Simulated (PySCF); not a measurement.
# CH7BClPSi: the cost of one run

Programs: PySCF 2.14.0, with density-fitted response routines of our own. Each step states its level of theory. These are calculated values for one molecule in the gas phase, unless marked as measured. Atoms are numbered from 0 throughout.

## 1. The starting structure

12 atoms, charge 0, multiplicity 1; geometry from: PBE0-D3(BJ)/def2-SVP.

Bonds of the start (Å): B0–C1 1.54, C1–Si2 1.89, Si2–P3 2.25, Si2–Cl4 2.08, B0–H5 1.21, B0–H6 1.21, C1–H7 1.10, C1–H8 1.10, Si2–H9 1.49, P3–H10 1.43, P3–H11 1.43.

## 2. X-ray photoelectron lines: SCAN, X2C

The job: settings as JSON, then the geometry in Å.

```
{"job": {"kind": "xps"}, "charge": 0, "multiplicity": 1}
B     -1.253716    -0.707774    -0.671453
C     -0.686374    -2.141345    -0.615466
Si     1.016141    -2.084402     0.193100
P      2.410901    -0.821020    -1.047062
Cl     1.791478    -4.011197     0.195890
H     -1.888440    -0.255354     0.254233
H     -1.011504     0.013238    -1.613339
H     -0.494234    -2.589074    -1.604447
H     -1.261749    -2.833283     0.021795
H      0.913250    -1.659784     1.617440
H      3.452268    -0.865652    -0.070074
H      1.856382     0.396527    -0.537416
```

With the program's defaults for keys left out, this is: delta-SCF UKS SCAN, pcX-2 on the ionised atom, pcseg-1 elsewhere, spin-free X2C.

Command:

```sh
$ OMP_NUM_THREADS=1 python probes_run.py task.json out
```

The driver reads the jobs from task.json and runs them one after another.

**Question.** How long does this first job take on 1 thread of Arm Neoverse V2, shared host, and how much memory does it need?

About 57 s, with a peak of 0.62 GiB.
